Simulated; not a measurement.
The first iterations of a band of a periodic cell of 23 atoms, Zr$_{4}$Si$_{2}$SbO$_{16}$ (host ZrSiO4, host structure I4_1/amd, dopant Sb, one Si atom removed), cell charge +1.

The calculation used DFT PBE, scalar-relativistic, plane waves, PAW. Settings: PAW set soft_1, cutoff 420 eV, k mesh 2x2x2, gaussian smearing 0.05 eV, no spin polarisation.

```
movable images  : 3
climbing image  : yes
spring          : 5.0 eV/Å²
optimiser       : quadratic models (default)
start path      : default
force threshold : 0.05 eV/Å
iteration limit : 42
end points      : as typed, not relaxed
```

First end point:

```xyz
23
Lattice="6.5592 0.0000 0.0000 0.0000 6.5592 0.0000 0.0000 0.0000 5.9553" Properties=species:S:1:pos:R:3
Zr 0.052 3.293 1.483
Zr 0.016 0.006 -0.018
Si -0.009 -0.025 2.949
O 3.311 2.022 4.908
O 4.468 -0.019 0.434
O 0.040 1.236 1.923
O 2.029 -0.079 0.424
O 3.270 1.167 2.586
O 1.181 0.003 3.999
O 3.296 5.361 2.495
O 2.086 3.294 1.096
Zr 3.319 -0.037 4.483
Zr 3.260 3.284 2.982
Sb 3.274 3.211 0.003
Si -0.004 3.261 4.467
O -0.016 5.377 1.839
O 1.158 3.264 3.394
O 3.255 4.503 4.881
O 5.375 3.280 3.348
O 0.023 4.518 5.545
O 4.514 3.293 1.089
O 0.007 2.054 5.485
O 5.393 -0.002 4.015
```

Last end point:

Only the atoms that move by more than 0.05 Å are listed.
```
Zr1 0.000 3.280 1.489
O4 3.280 2.070 4.889
O7 2.070 0.000 0.423
O8 3.280 1.210 2.555
O9 1.210 0.000 4.044
O10 3.280 5.350 2.555
Zr12 3.280 0.000 4.466
Sb14 3.280 6.559 1.489
O16 0.000 5.350 1.912
O17 1.210 3.280 3.400
O19 5.350 3.280 3.400
O22 0.000 2.070 5.532
O23 5.350 0.000 4.044
```

| iteration | highest image above the first end (eV) | largest band force component (eV/Å) |
| --- | --- | --- |
| 1 | 2.795 | 31.775 |
| 2 | 0.539 | 5.462 |
| 3 | 0.539 | 1.802 |
| 4 | 0.539 | 1.524 |
| 5 | 0.539 | 1.739 |
| 6 | 0.539 | 1.273 |
| 7 | 0.539 | 2.306 |
| 8 | 0.539 | 2.729 |
| 9 | 0.539 | 2.757 |
| 10 | 0.539 | 1.979 |
| 11 | 0.539 | 1.247 |
| 12 | 0.539 | 1.686 |
| 13 | 0.539 | 1.486 |
| 14 | 0.539 | 1.319 |

Task: Does the band converge within its limit, and where does its top end?

Result: It did not converge within its limit. It ended after 42 iterations with the highest image 0.539 eV above the first end. The band didn't meet its force threshold, so its energies are provisional: the largest band force was still 2.05 eV/Å, and over the last iterations the top stayed at 0.54 eV. Neighbouring images lie up to 4.5 Å apart, so the band is torn or far too coarse. The end points aren't both relaxed to the band's threshold either. Inner images lie below an end point, which means an intermediate or an end that isn't the lowest structure nearby. Limits of this set-up: coarse k mesh, no spin, though dangling bonds at a vacancy may carry it, a small cell, in which the defect meets its images, charged cell in a uniform background, uncorrected.

The run took 22 min on 2 threads of Arm Neoverse V2, on a shared host, peak memory 1 GiB.
